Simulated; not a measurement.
# Cd3BiAs: response at fixed volumes

The task, for Cd3BiAs: find the volume at zero pressure and see how it responds at chosen volumes.

Method: DFT LDA, scalar-relativistic, plane waves, PAW.

## (1) The structure to begin with

It takes space group Pm-3m (No. 221, cubic). The conventional cell has a = 5.900 Å, b = 5.900 Å, c = 5.900 Å, α = 90.00°, β = 90.00°, γ = 90.00°. Bi (site symmetry m-3m) is surrounded by 12 Cd at 4.17 Å. Around As (site symmetry m-3m) lie 6 Cd at 2.95 Å. Cd (site symmetry 4/mmm) is surrounded by 2 As at 2.95 Å.

Coordinates:

```cif
data_structure
_symmetry_space_group_name_H-M 'Pm-3m'
_symmetry_Int_Tables_number 221
_cell_length_a 5.9000
_cell_length_b 5.9000
_cell_length_c 5.9000
_cell_angle_alpha 90.000
_cell_angle_beta 90.000
_cell_angle_gamma 90.000
_cell_volume 205.38
loop_
_atom_site_label
_atom_site_type_symbol
_atom_site_symmetry_multiplicity
_atom_site_Wyckoff_symbol
_atom_site_fract_x
_atom_site_fract_y
_atom_site_fract_z
_atom_site_occupancy
Bi1 Bi 1 a 0.00000 0.00000 0.00000 1
As1 As 1 b 0.50000 0.50000 0.50000 1
Cd1 Cd 3 c 0.50000 0.50000 0.00000 1
```

This is a trial structure built by rule; it need not be a known or stable form of this composition.

The cell is the ideal cubic antiperovskite prototype; whether it is the stable structure of this composition wasn't checked.

## (2) Coarse point 1 of the search for the rest volume

File input.yaml:

```yaml
crystal:
  lattice:
    - [5.9, 0.0, 0.0]
    - [0.0, 5.9, 0.0]
    - [0.0, 0.0, 5.9]
  atoms:
    - { symbol: Bi, position: [0.0, 0.0, 0.0] }
    - { symbol: As, position: [0.5, 0.5, 0.5] }
    - { symbol: Cd, position: [0.5, 0.5, 0.0] }
    - { symbol: Cd, position: [0.5, 0.0, 0.5] }
    - { symbol: Cd, position: [0.0, 0.5, 0.5] }
basis:
  ecutwfc: 420
kpoints:
  mp_grid: { grid: [4, 4, 4] }
hamiltonian:
  xc: lda
scf:
  occupations: { method: gaussian, width: 0.05 }
output:
  forces: true
  stress: true
  eigenvalues: true
```

On the command line:

```bash
$ dft run input.yaml --threads 1 --pin off --max-ram 1280MiB --backend cpu --events-out ev --progress --plain --runs-dir out
```

Standard output, shortened:

```text
[...]
SCF converged after 10 iterations
Free energy (F): -41208.584535 eV
[...]
E sigma→0 (E₀):  -41208.572472 eV
Entropy (-TS):   -0.024126 eV (-4.825 meV/atom)
Fermi energy:    5.108411 eV
[...]
--- Forces (eV/Å), atoms counted from 1 ---
  atom   1  Bi    -0.00000000    -0.00000000    -0.00000000
  atom   2  As     0.00000000     0.00000000     0.00000000
  atom   3  Cd     0.00000000    -0.00000000     0.00000000
  atom   4  Cd     0.00000000    -0.00000000    -0.00000000
  atom   5  Cd     0.00000000    -0.00000000    -0.00000000
[...]
--- Stress (GPa, compression-positive) ---
       -7.288544       0.000000       0.000000
        0.000000      -7.288544       0.000000
        0.000000       0.000000      -7.288544
  P = ⅓ Tr σ = -7.2885 GPa (-72.885 kbar)
--- Band table (eV; the first three rows and the last of 10) ---
[...]
```

Wall time 14 s (1 thread of an Arm CPU, shared host); peak memory 0.44 GiB.

## (3) Coarse point 2 of the search for the rest volume

input.yaml, as its differences from that of step 2:

```diff
@@ -2,5 +2,5 @@
   lattice:
-    - [5.9, 0.0, 0.0]
-    - [0.0, 5.9, 0.0]
-    - [0.0, 0.0, 5.9]
+    - [5.7780453935, 0.0, 0.0]
+    - [0.0, 5.7780453935, 0.0]
+    - [0.0, 0.0, 5.7780453935]
   atoms:
```

On the command line:

```bash
$ dft run input.yaml --threads 1 --pin off --max-ram 1280MiB --backend cpu --events-out ev --progress --plain --runs-dir out
```

Standard output, shortened:

```text
[...]
SCF converged after 10 iterations
Free energy (F): -41209.156346 eV
[...]
E sigma→0 (E₀):  -41209.145781 eV
Entropy (-TS):   -0.021129 eV (-4.226 meV/atom)
Fermi energy:    5.748619 eV
[...]
--- Forces (eV/Å), atoms counted from 1 ---
  atom   1  Bi    -0.00000000     0.00000000    -0.00000000
  atom   2  As     0.00000000    -0.00000000     0.00000000
  atom   3  Cd     0.00000000    -0.00000000     0.00000000
  atom   4  Cd     0.00000000    -0.00000000    -0.00000000
  atom   5  Cd     0.00000000     0.00000000     0.00000000
[...]
--- Stress (GPa, compression-positive) ---
       -7.370537      -0.000000       0.000000
        0.000000      -7.370537       0.000000
       -0.000000       0.000000      -7.370537
  P = ⅓ Tr σ = -7.3705 GPa (-73.705 kbar)
--- Band table (eV; the first three rows and the last of 10) ---
[...]
```

Run time: 13 s. Hardware: 1 thread of an Arm CPU, shared host; peak memory 0.43 GiB.

## (4) Seeking zero pressure, try 3

input.yaml, as its differences from that of step 3:

```diff
@@ -2,5 +2,5 @@
   lattice:
-    - [5.7780453935, 0.0, 0.0]
-    - [0.0, 5.7780453935, 0.0]
-    - [0.0, 0.0, 5.7780453935]
+    - [5.6572391565, 0.0, 0.0]
+    - [0.0, 5.6572391565, 0.0]
+    - [0.0, 0.0, 5.6572391565]
   atoms:
```

On the command line:

```bash
$ dft run input.yaml --threads 1 --pin off --max-ram 1280MiB --backend cpu --events-out ev --progress --plain --runs-dir out
```

Standard output, shortened:

```text
[...]
SCF converged after 10 iterations
Free energy (F): -41209.697968 eV
[...]
E sigma→0 (E₀):  -41209.687379 eV
Entropy (-TS):   -0.021178 eV (-4.236 meV/atom)
Fermi energy:    6.435655 eV
[...]
--- Forces (eV/Å), atoms counted from 1 ---
  atom   1  Bi    -0.00000000    -0.00000000    -0.00000000
  atom   2  As     0.00000000     0.00000000     0.00000000
  atom   3  Cd     0.00000000     0.00000000     0.00000000
  atom   4  Cd     0.00000000    -0.00000000     0.00000000
  atom   5  Cd     0.00000000     0.00000000    -0.00000000
[...]
--- Stress (GPa, compression-positive) ---
       -7.238004       0.000000       0.000000
        0.000000      -7.238004       0.000000
        0.000000       0.000000      -7.238004
  P = ⅓ Tr σ = -7.2380 GPa (-72.380 kbar)
--- Band table (eV; the first three rows and the last of 10) ---
[...]
```

Wall time 13 s (1 thread of an Arm CPU, shared host); peak memory 0.43 GiB.

## (5) Coarse point 4 of the search for the rest volume

input.yaml, as its differences from that of step 4:

```diff
@@ -2,5 +2,5 @@
   lattice:
-    - [5.6572391565, 0.0, 0.0]
-    - [0.0, 5.6572391565, 0.0]
-    - [0.0, 0.0, 5.6572391565]
+    - [5.2517156195, 0.0, 0.0]
+    - [0.0, 5.2517156195, 0.0]
+    - [0.0, 0.0, 5.2517156195]
   atoms:
```

On the command line:

```bash
$ dft run input.yaml --threads 1 --pin off --max-ram 1280MiB --backend cpu --events-out ev --progress --plain --runs-dir out
```

Standard output, shortened:

```text
[...]
SCF converged after 9 iterations
Free energy (F): -41211.090058 eV
[...]
E sigma→0 (E₀):  -41211.082396 eV
Entropy (-TS):   -0.015323 eV (-3.065 meV/atom)
Fermi energy:    9.248297 eV
[...]
--- Forces (eV/Å), atoms counted from 1 ---
  atom   1  Bi    -0.00000000    -0.00000000    -0.00000000
  atom   2  As     0.00000000     0.00000000     0.00000000
  atom   3  Cd    -0.00000000     0.00000000     0.00000000
  atom   4  Cd    -0.00000000    -0.00000000     0.00000000
  atom   5  Cd     0.00000000     0.00000000    -0.00000000
[...]
--- Stress (GPa, compression-positive) ---
       -3.975832       0.000000       0.000000
       -0.000000      -3.975832       0.000000
        0.000000       0.000000      -3.975832
  P = ⅓ Tr σ = -3.9758 GPa (-39.758 kbar)
--- Band table (eV; the first three rows and the last of 10) ---
[...]
```

It took 9.2 s on 1 thread of an Arm CPU, shared host; peak memory 0.4 GiB.

## (6) Coarse point 5 of the search for the rest volume

input.yaml, as its differences from that of step 5:

```diff
@@ -2,5 +2,5 @@
   lattice:
-    - [5.2517156195, 0.0, 0.0]
-    - [0.0, 5.2517156195, 0.0]
-    - [0.0, 0.0, 5.2517156195]
+    - [5.0337506417, 0.0, 0.0]
+    - [0.0, 5.0337506417, 0.0]
+    - [0.0, 0.0, 5.0337506417]
   atoms:
```

On the command line:

```bash
$ dft run input.yaml --threads 1 --pin off --max-ram 1280MiB --backend cpu --events-out ev --progress --plain --runs-dir out
```

Standard output, shortened:

```text
[...]
SCF converged after 7 iterations
Free energy (F): -41211.255865 eV
[...]
E sigma→0 (E₀):  -41211.250523 eV
Entropy (-TS):   -0.010684 eV (-2.137 meV/atom)
Fermi energy:    11.112435 eV
[...]
--- Forces (eV/Å), atoms counted from 1 ---
  atom   1  Bi     0.00000000     0.00000000     0.00000000
  atom   2  As     0.00000000    -0.00000000     0.00000000
  atom   3  Cd     0.00000000    -0.00000000     0.00000000
  atom   4  Cd     0.00000000    -0.00000000     0.00000000
  atom   5  Cd     0.00000000     0.00000000     0.00000000
[...]
--- Stress (GPa, compression-positive) ---
        1.651409       0.000000       0.000000
       -0.000000       1.651409       0.000000
        0.000000      -0.000000       1.651409
  P = ⅓ Tr σ = 1.6514 GPa (16.514 kbar)
--- Band table (eV; the first three rows and the last of 10) ---
[...]
```

Wall time 7.8 s (1 thread of an Arm CPU, shared host); peak memory 0.39 GiB.

Symmetry fixes shape and atoms, so only the volume is sought, on a coarse mesh:

```csv
try,volume (Å³/atom),pressure (GPa)
1,41.076,-7.29
2,38.581,-7.37
3,36.211,-7.24
4,28.969,-3.98
5,25.510,1.65
```

## (7) Single point at 1.000 V0

File input.yaml:

```yaml
crystal:
  lattice:
    - [5.085, 0.0, 0.0]
    - [0.0, 5.085, 0.0]
    - [0.0, 0.0, 5.085]
  atoms:
    - { symbol: Bi, position: [0.0, 0.0, 0.0] }
    - { symbol: As, position: [0.5, 0.5, 0.5] }
    - { symbol: Cd, position: [0.5, 0.5, 0.0] }
    - { symbol: Cd, position: [0.5, 0.0, 0.5] }
    - { symbol: Cd, position: [0.0, 0.5, 0.5] }
basis:
  ecutwfc: 420
kpoints:
  mp_grid: { grid: [8, 8, 8] }
hamiltonian:
  xc: lda
scf:
  occupations: { method: fermi_dirac, width: 0.15 }
output:
  forces: true
  stress: true
  eigenvalues: true
```

On the command line:

```bash
$ dft run input.yaml --threads 1 --pin off --max-ram 1280MiB --backend cpu --events-out ev --progress --plain --runs-dir out
```

Standard output, shortened:

```text
Warning: RAYON_NUM_THREADS=1 ignored (pool sized by the plan → 1); use --threads N
band count auto-derived: 55 (N_el = 90.0; filled up to band 45; 54 by the electrons, moments and atoms)
[...]
Pseudopotentials: kind: paw
Pseudopotential: Bi, paw, valence charge 15, recommended cutoff 420 eV (normal), Bi.paw
Pseudopotential: As, paw, valence charge 15, recommended cutoff 420 eV (normal), As.paw
Pseudopotential: Cd, paw, valence charge 20, recommended cutoff 420 eV (normal), Cd.paw
Functional definition: SPW92
[...]
Crystal: 5 atoms, lattice volume = 131.484 Å³
Basis set: ecut = 420 eV, 2553 PW (Γ)
Bands: 55, of which v1, the nominal top of the filled ones, is band 45 counted from 1 (44 counted from 0)
Symmetry: 48 space group operations
Space group: Pm-3m (ITA 221), of the structure as read, at distance tolerance 5.1e-5 Å
k-points: 35 of 512
[...]
SCF iter   1: F=—  HF=-41211.453731 eV  |F-HF|=—  |Δ(HF+E_count)|=         —  Δρ=7.18e-3  dr2=4.44e-2  ethr=1.77e-3  ⟨swp⟩=6.8  Hψ=7049  notcnv=0  defer=4
[...]
SCF iter   7: F=-41211.441922 eV  HF=-41211.441922 eV  |F-HF|=1.97e-8  |Δ(HF+E_count)|=   5.82e-8  Δρ=6.58e-6  dr2=7.78e-8  ethr=1.11e-10  ⟨swp⟩=8.0  Hψ=8121  notcnv=0
[...]
SCF converged after 7 iterations
Free energy (F): -41211.441922 eV
[...]
E sigma→0 (E₀):  -41211.311236 eV
Entropy (-TS):   -0.261372 eV (-52.274 meV/atom)
Fermi energy:    10.641332 eV
[...]
--- Forces (eV/Å), atoms counted from 1 ---
  atom   1  Bi    -0.00000000     0.00000000     0.00000000
  atom   2  As     0.00000000     0.00000000     0.00000000
  atom   3  Cd     0.00000000    -0.00000000     0.00000000
  atom   4  Cd    -0.00000000    -0.00000000     0.00000000
  atom   5  Cd     0.00000000     0.00000000     0.00000000
[...]
--- Stress (GPa, compression-positive) ---
        0.545624       0.000000       0.000000
       -0.000000       0.545624      -0.000000
        0.000000      -0.000000       0.545624
  P = ⅓ Tr σ = 0.5456 GPa (5.456 kbar)
--- Band table (eV; the first three rows and the last of 35) ---
[...]
```

Wall time 25 s (1 thread of an Arm CPU, shared host); peak memory 0.48 GiB.

## (8) Phonons at Γ at 1.000 V0

input.yaml, as its differences from that of step 7:

```diff
@@ -20,4 +20,5 @@
 output:
-  forces: true
-  stress: true
   eigenvalues: true
+phonons:
+  method: dfpt
+  eigenvectors: true
```

On the command line:

```bash
$ dft run input.yaml --threads 1 --pin off --max-ram 1280MiB --backend cpu --events-out ev --progress --plain --runs-dir out
```

Standard output:

```text
Warning: RAYON_NUM_THREADS=1 ignored (pool sized by the plan → 1); use --threads N
band count auto-derived: 55 (N_el = 90.0; filled up to band 45; 54 by the electrons, moments and atoms)
zone centre: on kpoints.mp_grid the ground state, and the responses unless they are solved on pairs of k-points, stand on 125 of the mesh's 512 k-points, reduced under 8 symmetry operations, with k and −k counted as one. Each operation leaves every solved displacement unchanged or reverses it
Engine: dft, aarch64-unknown-linux-gnu
[... 5 set-up lines as earlier in the session ...]
  exchange = slater_x
  correlation = pw_c
Crystal: 5 atoms, lattice volume = 131.484 Å³
Basis set: ecut = 420 eV, 2553 PW (Γ), exchange–correlation on 72×72×72 points (8 copies of the dense FFT grid, shifted against one another)
Bands: 55, of which v1, the nominal top of the filled ones, is band 45 counted from 1 (44 counted from 0)
[... 1 set-up line as earlier in the session ...]
k-points: 125 of 512 (irreducible under 8 space group operations)
Non-local potential: Bi, projectors of the file, l = 0: 2, l = 1: 2, l = 2: 2, l = 3: 2
Non-local potential: As, projectors of the file, l = 0: 2, l = 1: 2, l = 2: 3, l = 3: 1
Non-local potential: Cd, projectors of the file, l = 0: 3, l = 1: 2, l = 2: 2, l = 3: 1
PAW form: soft (Blöchl's): semilocal exchange-correlation on the pseudo side does not see the compensation charge
PAW frozen core: Bi, regenerated for the run's functional, and the local potential with it (the file was generated under x = pbe(κ = 0.804, μ = 0.2195149727645171), c = pbe(β = 0.06672455060314922))
PAW frozen core: As, regenerated for the run's functional, and the local potential with it (the file was generated under x = pbe(κ = 0.804, μ = 0.2195149727645171), c = pbe(β = 0.06672455060314922))
PAW frozen core: Cd, regenerated for the run's functional, and the local potential with it (the file was generated under x = pbe(κ = 0.804, μ = 0.2195149727645171), c = pbe(β = 0.06672455060314922))
PAW one-centre angular grid: Bi, 590 points (default); XC on 64 Gauss nodes
PAW one-centre angular grid: As, 590 points (default); XC on 64 Gauss nodes
PAW one-centre angular grid: Cd, 590 points (default); XC on 64 Gauss nodes
Initial density: superposition of atomic densities (neutral atoms: chi_scale 0, normalization atom), corrected by the library's trained network
Initial wavefunctions: pseudopotential atomic-orbital guess
Functional: x = slater, c = lda
SCF iter   1: F=—  HF=-41211.453774 eV  |F-HF|=—  |Δ(HF+E_count)|=         —  Δρ=7.18e-3  dr2=4.43e-2  ethr=1.77e-3  ⟨swp⟩=7.1  Hψ=25466  notcnv=0  defer=21
preconditioner: auto → Kerker (q_TF=auto, 2.561 Å⁻¹)  [metal: Δε(μ)=0.009 eV  Ē_g=14.132 eV  σ=0.150 eV  W_gap=0.02  n_scr=32 (ndim 8)  ℏωp=24.2 eV  f_vac=0.000  D(μ)=3.69/eV (n_scr^D=26)]
SCF iter   2: F=—  HF=-41211.443216 eV  |F-HF|=—  |Δ(HF+E_count)|=   1.06e-2  Δρ=2.88e-3  dr2=6.37e-3  ethr=4.93e-5  ⟨swp⟩=2.1  Hψ=10264  notcnv=0  defer=17
SCF iter   3: F=—  HF=-41211.442052 eV  |F-HF|=—  |Δ(HF+E_count)|=   1.16e-3  Δρ=1.03e-3  dr2=1.09e-3  ethr=7.08e-6  ⟨swp⟩=2.0  Hψ=8283  notcnv=0  defer=17
SCF iter   4: F=—  HF=-41211.441971 eV  |F-HF|=—  |Δ(HF+E_count)|=   8.10e-5  Δρ=2.25e-4  dr2=7.21e-5  ethr=1.21e-6  ⟨swp⟩=2.1  Hψ=10861  notcnv=0  defer=17
SCF iter   5: F=—  HF=-41211.441921 eV  |F-HF|=—  |Δ(HF+E_count)|=   4.97e-5  Δρ=1.08e-4  dr2=1.56e-5  ethr=8.02e-8  ⟨swp⟩=2.0  Hψ=10918  notcnv=0  defer=17
SCF iter   6: F=—  HF=-41211.441915 eV  |F-HF|=—  |Δ(HF+E_count)|=   5.67e-6  Δρ=2.53e-5  dr2=5.53e-7  ethr=1.74e-8  ⟨swp⟩=2.0  Hψ=9312  notcnv=0  defer=17
SCF iter   7: F=—  HF=-41211.441923 eV  |F-HF|=—  |Δ(HF+E_count)|=   7.84e-6  Δρ=6.48e-6  dr2=7.62e-8  ethr=6.14e-10  ⟨swp⟩=2.2  Hψ=9823  notcnv=0  defer=17
SCF iter   8: F=—  HF=-41211.441923 eV  |F-HF|=—  |Δ(HF+E_count)|=   1.88e-9  Δρ=2.09e-6  dr2=1.02e-8  ethr=8.47e-11  ⟨swp⟩=2.4  Hψ=10947  notcnv=0  defer=17
SCF iter   9: F=—  HF=-41211.441923 eV  |F-HF|=—  |Δ(HF+E_count)|=   1.21e-9  Δρ=6.27e-7  dr2=1.03e-9  ethr=1.13e-11  ⟨swp⟩=2.5  Hψ=10361  notcnv=0  defer=17
SCF iter  10: F=—  HF=-41211.441923 eV  |F-HF|=—  |Δ(HF+E_count)|=  1.31e-10  Δρ=1.53e-7  dr2=3.80e-11  ethr=1.14e-12  ⟨swp⟩=2.0  Hψ=10912  notcnv=0  defer=17
SCF iter  11: F=-41211.441923 eV  HF=-41211.441923 eV  |F-HF|=1.46e-11  |Δ(HF+E_count)|=  7.28e-12  Δρ=4.26e-8  dr2=1.87e-12  ethr=1.00e-12  ⟨swp⟩=9.0  Hψ=31022  notcnv=0
SCF 1 converged in 11 iterations: F = -41211.441923 eV  dr2 = 1.87e-12
DFPT response loops at Γ: preconditioner auto → Kerker (q_TF=auto, 2.561 Å⁻¹) (partly filled bands, converged f_vac=0.000); β = 1.00, the filter's whole step (`scf.mixing.beta` (0.50) is not read by the response loops under this deck's `scf.mixing.preconditioner`; to damp them name `kerker` or `kerker_dos`, under which they read `scf.mixing.beta`, and type it under 1.00, their step now; both keys bind the ground state too); Broyden in place of MSR1
the run's response loops start from zero, take more passes and end by a threshold: the memory limit or budget leaves too little room for the subspace of the ground state's own states beside the solves, or none could be made (phonons.method)
```

Run time: 26 min. Hardware: 1 thread of an Arm CPU, shared host.

It was stopped at the time limit.

## (9) Single point at 0.944 V0

input.yaml, as its differences from that of step 8:

```diff
@@ -2,5 +2,5 @@
   lattice:
-    - [5.085, 0.0, 0.0]
-    - [0.0, 5.085, 0.0]
-    - [0.0, 0.0, 5.085]
+    - [4.9883, 0.0, 0.0]
+    - [0.0, 4.9883, 0.0]
+    - [0.0, 0.0, 4.9883]
   atoms:
@@ -20,5 +20,4 @@
 output:
+  forces: true
+  stress: true
   eigenvalues: true
-phonons:
-  method: dfpt
-  eigenvectors: true
```

On the command line:

```bash
$ dft run input.yaml --threads 1 --pin off --max-ram 1280MiB --backend cpu --events-out ev --progress --plain --runs-dir out
```

Standard output, shortened:

```text
Warning: RAYON_NUM_THREADS=1 ignored (pool sized by the plan → 1); use --threads N
band count auto-derived: 55 (N_el = 90.0; filled up to band 45; 54 by the electrons, moments and atoms)
[...]
[... 5 set-up lines as earlier in the session ...]
[...]
Crystal: 5 atoms, lattice volume = 124.125 Å³
Basis set: ecut = 420 eV, 2469 PW (Γ)
Bands: 55, of which v1, the nominal top of the filled ones, is band 45 counted from 1 (44 counted from 0)
[... 1 set-up line as earlier in the session ...]
Space group: Pm-3m (ITA 221), of the structure as read, at distance tolerance 5.0e-5 Å
k-points: 35 of 512
[...]
SCF iter   1: F=—  HF=-41211.356008 eV  |F-HF|=—  |Δ(HF+E_count)|=         —  Δρ=7.61e-3  dr2=4.80e-2  ethr=1.77e-3  ⟨swp⟩=6.9  Hψ=7043  notcnv=0  defer=2
[...]
SCF iter   8: F=-41211.342207 eV  HF=-41211.342207 eV  |F-HF|=7.03e-9  |Δ(HF+E_count)|=   3.78e-8  Δρ=3.53e-6  dr2=2.05e-8  ethr=1.11e-10  ⟨swp⟩=7.7  Hψ=7214  notcnv=0
[...]
SCF converged after 8 iterations
Free energy (F): -41211.342207 eV
[...]
E sigma→0 (E₀):  -41211.218652 eV
Entropy (-TS):   -0.247110 eV (-49.422 meV/atom)
Fermi energy:    11.576608 eV
[...]
--- Forces (eV/Å), atoms counted from 1 ---
  atom   1  Bi     0.00000000     0.00000000     0.00000000
  atom   2  As     0.00000000     0.00000000    -0.00000000
  atom   3  Cd    -0.00000000    -0.00000000     0.00000000
  atom   4  Cd    -0.00000000    -0.00000000     0.00000000
  atom   5  Cd     0.00000000     0.00000000     0.00000000
[...]
--- Stress (GPa, compression-positive) ---
        3.987470       0.000000       0.000000
        0.000000       3.987470       0.000000
        0.000000       0.000000       3.987470
  P = ⅓ Tr σ = 3.9875 GPa (39.875 kbar)
--- Band table (eV; the first three rows and the last of 35) ---
[...]
```

Wall time 27 s (1 thread of an Arm CPU, shared host); peak memory 0.47 GiB.

(Part 1 of 2 ends here.)
